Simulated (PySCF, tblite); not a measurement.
**C4H13BN2O: geometry, infrared bands and NMR shifts**

Wanted: the infrared bands and NMR shifts of C4H13BN2O (`CN[B@@H-](CC=O)[NH2+]C`), by calculation.

The runs use tblite 0.8.0 and PySCF 2.14.0, with density-fitted response routines of our own; the level of theory stands in each step. All values are computed, except where a source is named. Atoms are numbered from 0 throughout.

## (1) Starting geometry

21 atoms, charge 0, multiplicity 1; geometry from: force field or distance geometry start.

Bonds of the start (Å): C0–N1 1.46, N1–B2 1.53, B2–C3 1.61, C3–C4 1.48, C4–O5 1.23, B2–N6 1.49, N6–C7 1.46, C0–H8 1.12, C0–H9 1.12, C0–H10 1.13, N1–H11 1.04, B2–H12 1.19, C3–H13 1.09, C3–H14 1.12, C4–H15 1.06, N6–H16 1.04, N6–H17 1.04, C7–H18 1.11, C7–H19 1.10, C7–H20 1.11.

## (2) Relaxing the molecule with GFN2-xTB

Job settings and geometry (Å):

```
{"job": {"kind": "relax", "xc": "GFN2-xTB", "basis": "xTB"}, "charge": 0, "multiplicity": 1}
C     -1.818500    -1.429900    -0.149800
N     -0.922200    -0.821100    -1.125800
B      0.107200     0.106400    -0.480500
C     -0.714300     1.329100     0.156900
C      0.037600     2.601300     0.154600
O     -0.536700     3.574900     0.630300
N      0.953800    -0.497200     0.584800
C      2.196600    -1.061900     0.058900
H     -1.533500    -1.180500     0.899900
H     -1.896900    -2.541000    -0.257100
H     -2.859400    -1.023100    -0.282500
H     -1.536700    -0.220500    -1.716000
H      0.832100     0.473700    -1.356300
H     -1.646300     1.472200    -0.388100
H     -0.941200     1.053700     1.220900
H      1.017700     2.738600    -0.237700
H      0.504400    -1.215500     1.185700
H      1.243300     0.259700     1.236100
H      2.895600    -1.115600     0.921000
H      2.013400    -2.084900    -0.310000
H      2.595100    -0.401600    -0.745700
```

Run with:

```bash
$ OMP_NUM_THREADS=1 python probes_run.py task.json out
```

The driver reads the jobs from task.json and runs them one after another.

What it wrote:

```text
step      E/eV     max force
  0    -714.75946    3.581
  1    -715.10038    3.293
  2    -715.23663    2.152
  3    -715.33058    0.858
  4    -715.43719    0.856
  5    -715.49376    0.721
  6    -715.54127    0.525
  7    -715.57377    0.458
  8    -715.61200    0.489
  9    -715.64575    0.579
 10    -715.67731    0.554
 11    -715.70545    0.372
 12    -715.73408    0.399
 13    -715.76427    0.380
 14    -715.79110    0.453
 15    -715.80995    0.385
 16    -715.81802    0.685
 17    -715.83143    0.637
 18    -715.83957    0.280
 19    -715.84766    0.190
 20    -715.85130    0.224
 21    -715.85876    0.275
 22    -715.86670    0.219
 23    -715.87633    0.236
 24    -715.88440    0.206
 25    -715.89231    0.248
 26    -715.90072    0.247
 27    -715.90939    0.187
 28    -715.91683    0.167
 29    -715.92171    0.444
 30    -715.92690    0.204
 31    -715.93196    0.157
 32    -715.94080    0.161
 33    -715.94434    0.178
 34    -715.94926    0.145
 35    -715.95146    0.101
 36    -715.95345    0.098
 37    -715.95530    0.094
 38    -715.95765    0.135
 39    -715.96050    0.172
 40    -715.96376    0.152
 41    -715.96671    0.107
 42    -715.96904    0.110
 43    -715.97102    0.094
 44    -715.97291    0.115
 45    -715.97469    0.106
 46    -715.97600    0.106
 47    -715.97684    0.077
 48    -715.97757    0.060
 49    -715.97838    0.062
 50    -715.97911    0.085
 51    -715.97976    0.080
 52    -715.98037    0.058
 53    -715.98103    0.055
 54    -715.98180    0.072
 55    -715.98278    0.095
 56    -715.98401    0.094
 57    -715.98541    0.079
 58    -715.98683    0.078
 59    -715.98828    0.083
 60    -715.98976    0.095
 61    -715.99161    0.102
 62    -715.99417    0.112
 63    -715.99756    0.145
 64    -716.00198    0.254
 65    -716.00804    0.244
 66    -715.99022    1.659
 67    -716.01917    0.274
 68    -716.02659    0.274
 69    -716.04489    0.487
 70    -716.04058    1.990
 71    -716.07005    0.239
 72    -716.07836    0.307
 73    -716.08682    0.979
 74    -716.09683    0.276
 75    -716.10383    0.247
 76    -716.13667    0.886
 77    -716.15215    0.299
 78    -716.16551    0.407
 79    -716.17719    0.708
 80    -716.18832    0.443
 81    -716.20064    0.602
 82    -716.21390    0.354
 83    -716.22736    0.579
 84    -716.24218    0.303
 85    -716.25745    0.761
 86    -716.28080    0.302
 87    -716.30166    0.384
 88    -716.31830    0.294
 89    -716.33094    1.026
 90    -716.34991    0.386
 91    -716.36682    0.308
 92    -716.37995    0.580
 93    -716.38870    0.422
 94    -716.40115    0.506
 95    -716.40859    0.219
 96    -716.41706    0.384
 97    -716.42983    0.353
 98    -716.44329    0.243
 99    -716.45281    0.214
100    -716.45963    0.205
101    -716.46733    0.260
102    -716.47056    0.645
103    -716.48498    0.399
104    -716.49228    0.296
105    -716.49885    0.110
106    -716.50065    0.097
107    -716.50289    0.107
108    -716.50424    0.090
109    -716.50522    0.076
110    -716.50594    0.057
111    -716.50660    0.056
112    -716.50742    0.088
113    -716.50846    0.115
114    -716.50962    0.115
115    -716.51078    0.109
116    -716.51199    0.098
117    -716.51328    0.064
118    -716.51443    0.067
119    -716.51522    0.073
120    -716.51578    0.067
121    -716.51632    0.053
122    -716.51696    0.063
123    -716.51755    0.053
124    -716.51800    0.046
125    -716.51834    0.040
126    -716.51862    0.062
127    -716.51882    0.059
128    -716.51896    0.049
129    -716.51908    0.041
130    -716.51922    0.029
131    -716.51935    0.025
132    -716.51945    0.020
133    -716.51956    0.026
134    -716.51972    0.035
135    -716.51997    0.039
136    -716.52035    0.050
137    -716.52082    0.057
138    -716.52132    0.059
139    -716.52179    0.044
140    -716.52215    0.038
141    -716.52240    0.025
142    -716.52255    0.021
143    -716.52268    0.025
144    -716.52278    0.026
145    -716.52288    0.020
146    -716.52296    0.017
147    -716.52305    0.023
148    -716.52314    0.030
149    -716.52323    0.035
150    -716.52332    0.037
151    -716.52340    0.032
152    -716.52351    0.025
153    -716.52368    0.030
154    -716.52389    0.036
155    -716.52411    0.028
156    -716.52429    0.027
157    -716.52441    0.028
158    -716.52451    0.029
159    -716.52458    0.020
160    -716.52464    0.014
161    -716.52467    0.014
162    -716.52470    0.018
163    -716.52473    0.019
164    -716.52476    0.015
165    -716.52479    0.014
166    -716.52482    0.013
167    -716.52485    0.012
168    -716.52489    0.012
169    -716.52493    0.019
170    -716.52497    0.020
171    -716.52502    0.015
172    -716.52507    0.012
173    -716.52511    0.011
174    -716.52514    0.010
175    -716.52516    0.010
```

The steps of the relaxation: (not every step is listed)

```csv
step,energy from step 0 (eV),largest force (eV/Å)
0,0.0000,3.5813
1,-0.3409,3.2934
2,-0.4772,2.1520
3,-0.5711,0.8579
4,-0.6777,0.8563
5,-0.7343,0.7213
6,-0.7818,0.5253
7,-0.8143,0.4575
8,-0.8525,0.4893
24,-1.1249,0.2062
40,-1.2043,0.1525
56,-1.2246,0.0937
72,-1.3189,0.3073
88,-1.5588,0.2939
104,-1.7328,0.2960
120,-1.7563,0.0674
136,-1.7609,0.0504
152,-1.7640,0.0252
168,-1.7654,0.0118
170,-1.7655,0.0201
171,-1.7656,0.0154
172,-1.7656,0.0124
173,-1.7657,0.0115
174,-1.7657,0.0101
175,-1.7657,0.0100
```

Close pairs (by a distance rule), those that changed most:

```csv
bond,before (Å),after (Å),change (Å)
B2–N6,1.489,1.638,+0.149
B2–C3,1.605,1.707,+0.102
N1–B2,1.529,1.481,-0.048
C4–H15,1.065,1.104,+0.040
C3–H14,1.122,1.088,-0.035
N1–H11,1.042,1.008,-0.034
C3–C4,1.478,1.448,-0.030
C7–H20,1.115,1.087,-0.027
```

The final coordinates are the input of the step that follows.

## (3) Harmonic vibrations with GFN2-xTB

Job settings and geometry (Å):

```
{"job": {"kind": "ir", "xc": "GFN2-xTB", "basis": "xTB"}, "charge": 0, "multiplicity": 1}
C     -1.917401    -1.473417    -0.108288
N     -0.809891    -1.057330    -0.938339
B      0.000707     0.147924    -0.650530
C     -0.880360     1.455853     0.004025
C      0.100148     2.486687     0.271163
O      0.953284     2.420118     1.152212
N      0.991072    -0.225969     0.599522
C      2.210396    -0.945774     0.246716
H     -1.618133    -1.475360     0.941680
H     -2.215412    -2.491266    -0.370491
H     -2.804154    -0.827166    -0.199607
H     -1.037717    -1.185767    -1.911770
H      0.672555     0.467807    -1.574214
H     -1.652134     1.783880    -0.684061
H     -1.327360     1.077324     0.920527
H      0.125983     3.338072    -0.431368
H      0.440907    -0.782879     1.247516
H      1.205906     0.683445     1.051672
H      2.799679    -1.194453     1.130809
H      1.943686    -1.859211    -0.281986
H      2.809318    -0.325575    -0.415658
```

What it wrote:

```text
mode    cm-1     km/mol
  1      68.0      2.49
  2      95.4      0.36
  3     118.2      5.92
  4     144.4      0.45
  5     187.2      5.55
  6     203.0      8.05
  7     230.4     28.42
  8     243.7      6.36
  9     291.1      8.26
 10     308.0      4.15
 11     383.6      1.77
 12     473.0     43.69
 13     528.7     23.35
 14     546.8      6.08
 15     666.5    152.35
 16     703.3    100.02
 17     783.2     32.67
 18     865.3     35.28
 19     900.4     47.38
 20     929.9      9.67
 21    1002.8     16.68
 22    1037.1     91.73
 23    1060.5     25.20
 24    1074.9     68.72
 25    1095.6     25.48
 26    1100.3      2.04
 27    1112.9     45.69
 28    1123.7     40.77
 29    1153.1    239.82
 30    1166.9     79.34
 31    1182.5     19.43
 32    1259.8     16.32
 33    1281.6    246.73
 34    1378.0      8.95
 35    1387.9     35.97
 36    1407.5      3.18
 37    1426.9      8.78
 38    1470.9     14.52
 39    1471.6     18.46
 40    1483.6     25.97
 41    1489.4     14.67
 42    1501.9      4.63
 43    1513.7      3.82
 44    1660.9    514.74
 45    2500.5    186.60
 46    2793.1    181.14
 47    2838.4     98.90
 48    2961.5     83.88
 49    2973.4     58.14
 50    2984.6    292.94
 51    2996.1     32.37
 52    3008.3     49.06
 53    3040.5      1.09
 54    3049.5     39.91
 55    3054.5     10.89
 56    3377.0      4.72
 57    3465.4      7.93
```

Hardware: 1 thread of Arm Neoverse V1, shared host.

Which atoms move in the most intense modes:

```csv
cm⁻¹,km/mol,atoms
666,152.3,"B2 36 %, N6 14 %, H11 13 %"
703,100.0,"B2 35 %, C3 22 %"
1153,239.8,"H12 32 %, B2 21 %"
1282,246.7,"H17 63 %, N6 13 %"
1661,514.7,"C4 62 %, O5 32 %"
2500,186.6,H12 93 %
2793,181.1,H15 93 %
2985,292.9,H17 86 %
```

## (4) Shielding tensors: PBE0/pcSseg-1

Settings changed since step 3:

```diff
@@ -1,2 +1,2 @@
-{"job": {"kind": "ir", "xc": "GFN2-xTB", "basis": "xTB"}, "charge": 0, "multiplicity": 1}
+{"job": {"kind": "nmr", "xc": "PBE0", "basis": "pcSseg-1"}, "charge": 0, "multiplicity": 1}
 C     -1.917401    -1.473417    -0.108288
```

With the program's defaults for keys left out, this is: GIAO PBE0/pcSseg-1 NMR shielding, non-relativistic, gas phase.

What it wrote:

```text
coarse grid: 16704 points
cycle   1  E = -369.1865484613  dE =  9.003e-01  |g| = 8.302e-01  |ddm| = 3.829e+00
cycle   2  E = -368.9115257246  dE =  2.750e-01  |g| = 1.465e+00  |ddm| = 2.015e+00
cycle   3  E = -369.3212193272  dE = -4.097e-01  |g| = 2.272e-01  |ddm| = 1.453e+00
cycle   4  E = -369.3322203565  dE = -1.100e-02  |g| = 7.230e-02  |ddm| = 2.523e-01
cycle   5  E = -369.3332629628  dE = -1.043e-03  |g| = 2.154e-02  |ddm| = 7.687e-02
cycle   6  E = -369.3333620467  dE = -9.908e-05  |g| = 5.764e-03  |ddm| = 2.343e-02
cycle   7  E = -369.3333687936  dE = -6.747e-06  |g| = 1.312e-03  |ddm| = 5.912e-03
final grid: 159072 points
cycle   8  E = -369.3826396699  dE = -5.108e-05  |g| = 1.495e-02  |ddm| = 4.183e-02
cycle   9  E = -369.3825400808  dE =  9.959e-05  |g| = 2.719e-02  |ddm| = 3.158e-02
cycle  10  E = -369.3826852159  dE = -1.451e-04  |g| = 3.138e-03  |ddm| = 2.099e-02
cycle  11  E = -369.3826872569  dE = -2.041e-06  |g| = 3.308e-04  |ddm| = 2.590e-03
cycle  12  E = -369.3826872744  dE = -1.751e-08  |g| = 1.963e-04  |ddm| = 4.904e-04
cycle  13  E = -369.3826872826  dE = -8.137e-09  |g| = 3.312e-05  |ddm| = 1.644e-04
cycle  14  E = -369.3826872828  dE = -2.200e-10  |g| = 1.230e-05  |ddm| = 4.014e-05
converged SCF energy = -369.3826872828

GIAO shielding tensors (ppm)
atom      isotropic    diamagn.    paramagn.     s11        s22        s33       span
  0 C      154.781     244.586     -89.805    133.275    149.790    181.278     48.002
  1 N      246.719     319.874     -73.155    215.578    239.186    285.392     69.815
  2 B      110.413     189.079     -78.666     94.928    111.227    125.083     30.155
  3 C      139.466     259.716    -120.250    104.048    144.221    170.129     66.081
  4 C      -34.458     250.301    -284.760   -151.706    -55.192    103.523    255.229
  5 O     -243.709     405.726    -649.435   -739.771   -334.142    342.787   1082.558
  6 N      223.922     324.802    -100.880    207.445    226.649    237.672     30.227
  7 C      156.639     243.449     -86.810    134.345    148.364    187.207     52.862
  8 H       29.773      31.941      -2.168     25.384     28.925     35.010      9.627
  9 H       29.004      28.407       0.598     24.196     26.802     36.015     11.819
 10 H       29.052      29.704      -0.652     24.143     27.049     35.964     11.821
 11 H       31.940      33.718      -1.778     22.270     30.236     43.314     21.044
 12 H       29.384      33.364      -3.980     27.923     28.981     31.249      3.326
 13 H       29.468      33.496      -4.028     26.588     28.557     33.259      6.670
 14 H       29.954      35.380      -5.426     26.671     29.863     33.328      6.658
 15 H       21.485      28.165      -6.680     18.343     20.682     25.430      7.087
 16 H       30.047      36.035      -5.988     23.862     28.235     38.043     14.181
 17 H       24.262      33.564      -9.302     12.110     20.469     40.207     28.097
 18 H       29.400      27.519       1.880     24.342     26.929     36.928     12.585
 19 H       28.864      29.087      -0.222     23.789     28.283     34.521     10.733
 20 H       29.623      28.969       0.654     25.226     27.615     36.027     10.801
```

Wall time 60 s (1 thread of Arm Neoverse V1, shared host); peak memory 0.89 GiB.

The references, computed at this level on geometries of the same kind, shield at (ppm): 1H TMS 31.72, 13C TMS 186.9, 15N NH3 267.7, 17O H2O 336.1, 11B BF3·OEt2 100.1. Their shielding less the atom's gives the shift. The references are single molecules in the gas phase, so shifts against H2O, NH3, PH3, H3PO4 or CFCl3 are not on the usual liquid scales and can be off by tens of ppm. Atoms listed in one row are averaged.

```
        atoms                                          environment  σ (ppm)  δ (ppm)  δ scaled to CDCl3
           C4                             aldehyde carbonyl carbon    -34.5    221.4              214.2
           C3                 sp3 CH2 bonded to B, α to a carbonyl    139.5     47.5               44.4
           C0                            methyl carbon bonded to N    154.8     32.1               29.5
           C7                            methyl carbon bonded to N    156.6     30.3               27.6
          H15              hydrogen on an aldehyde carbonyl carbon    21.49    10.23               9.75
          H17       hydrogen on a donor nitrogen of a Lewis adduct    24.26     7.45                  –
  H8, H9, H10              hydrogen on a methyl carbon bonded to N    29.28     2.44               2.41
H18, H19, H20              hydrogen on a methyl carbon bonded to N    29.30     2.42               2.39
          H12                 hydrogen on a boron bonded to C, 2 N    29.38     2.33                  –
          H13  hydrogen on an sp3 CH2 bonded to B, α to a carbonyl    29.47     2.25               2.23
          H14  hydrogen on an sp3 CH2 bonded to B, α to a carbonyl    29.95     1.76               1.77
          H16       hydrogen on a donor nitrogen of a Lewis adduct    30.05     1.67                  –
          H11                hydrogen on a nitrogen bonded to C, B    31.94    -0.22                  –
           N6                     donor nitrogen of a Lewis adduct    223.9     43.8                  –
           N1                           nitrogen bonded to C, B, H    246.7     21.0                  –
           B2                            boron bonded to C, 2 N, H    110.4    -10.3                  –
           O5                                      aldehyde oxygen   -243.7    579.8                  –
```

The scaled column applies a straight-line fit of computed shieldings to shifts measured in CDCl3 (root-mean-square error 0.16 ppm for H, 1.9 ppm for C).

The run also stored atomic charges by several schemes (e):

```csv
atoms,Mulliken,IAO,Hirshfeld,ESP fit
C0,-0.12,-0.29,-0.08,0.10
N1,-0.60,-0.49,-0.23,-0.82
B2,0.32,0.05,0.06,0.53
C3,-0.47,-0.46,-0.16,-0.59
C4,0.25,0.27,0.12,0.46
O5,-0.47,-0.47,-0.25,-0.53
N6,-0.45,-0.30,-0.06,-0.24
C7,-0.12,-0.31,-0.04,-0.19
```

Mayer bond orders: C0–N1 1.02, N1–B2 1.01, B2–C3 0.75, C3–C4 1.12, C4–O5 1.79, B2–N6 0.59, N6–C7 0.96.

The fields below are evaluated on a grid from the run's orbitals.

Frontier orbitals at PBE0/pcSseg-1, with the share of their density that lies nearest to each atom:

| orbital | energy (eV) | lies on |
| --- | --- | --- |
| HOMO | -5.73 | N1 55 %; C3 8 %; H10, H11 about 7 % each |
| LUMO | -0.21 | C4 43 %; O5 25 %; H15 10 % |

ELF in a plane through or near 7 of the atoms.

Ten even steps from ' ' (0.00) to '@' (1.00):
```
                                                        
                                                        
                                                        
                              ..                        
                          ..####==::==**--..            
          ..::..          ..%%%%##**%%%%**--            
        ##@@@@%%..    ..    ..++==..**##--..            
      ++@@@@@@@@**..::--    ::++%%======..              
      --%%@@@@@@====++--....##++++**::                  
        ..--**++----++--::--%%%%####==                  
        --%%@@@@@@++....::------====..                  
        **@@@@@@@@::  ..++%%##::  ..--====::            
        ..%%@@@@==    --++----##++**######**::          
                    ::****::++@@==::********--          
                    ==%%%%**++**--====....::            
                    ::++==::  ::++##==                  
                                ..--::                  
                                                        
                                                        
                                                        
```
The map spans 11.5 Å across and 11.0 Å up, centred on the molecule. Atoms in the plane (x, y in Å): C0 (-2.4, 0.4), C3 (-0.1, -1.7), C4 (1.3, -2.2), N6 (0.9, 0.7), C7 (1.5, 1.9), H9 (-3.1, 1.2), H10 (-2.9, -0.6).

On the surface of density 0.002 e/bohr³ the electrostatic potential runs from -1.71 V near O5 to 1.89 V near H16.

## (5) What came out

```
                                                              quantity                                                       value
                             strongest single infrared mode (GFN2-xTB)                                       1661 cm⁻¹, 515 km/mol
                                          zero-point energy (GFN2-xTB)                                              112.3 kcal/mol
                                13C shifts against TMS (PBE0/pcSseg-1)                                 221.4, 47.5, 32.1, 30.3 ppm
1H shifts against TMS (PBE0/pcSseg-1, means over atoms taken as alike)  10.23, 7.45, 2.44, 2.42, 2.33, 2.25, 1.76, 1.67, -0.22 ppm
                                15N shifts against NH3 (PBE0/pcSseg-1)                                              43.8, 21.0 ppm
                           11B shifts against BF3·OEt2 (PBE0/pcSseg-1)                                                   -10.3 ppm
                                17O shifts against H2O (PBE0/pcSseg-1)                                                   579.8 ppm
                                 surface potential, least and greatest                                          -1.71 V and 1.89 V
```

In words: Relaxing lowered the energy by 1.766 eV in 175 steps; the close pair that moved most is B2–N6, from 1.489 to 1.638 Å. No mode is imaginary among the 57: a minimum at this level. The strongest single mode, at 1661 cm⁻¹, moves mainly C4 and O5. GFN2-xTB is a fitted tight-binding method: band positions and strengths are rough. Its intensities can rank the bands wrongly. C4 (aldehyde carbonyl carbon) lies farthest downfield among carbon, at 221.4 ppm; the double bond to the heteroatom, with no lone-pair donor beside it, deshields it most. The most deshielded hydrogen is H15 (hydrogen on an aldehyde carbonyl carbon), at 10.23 ppm: the C=O anisotropy and electron withdrawal place aldehyde protons far downfield. At PBE0/pcSseg-1: Shielding is most anisotropic at O5 (span 1083 ppm, paramagnetic term -649 ppm).
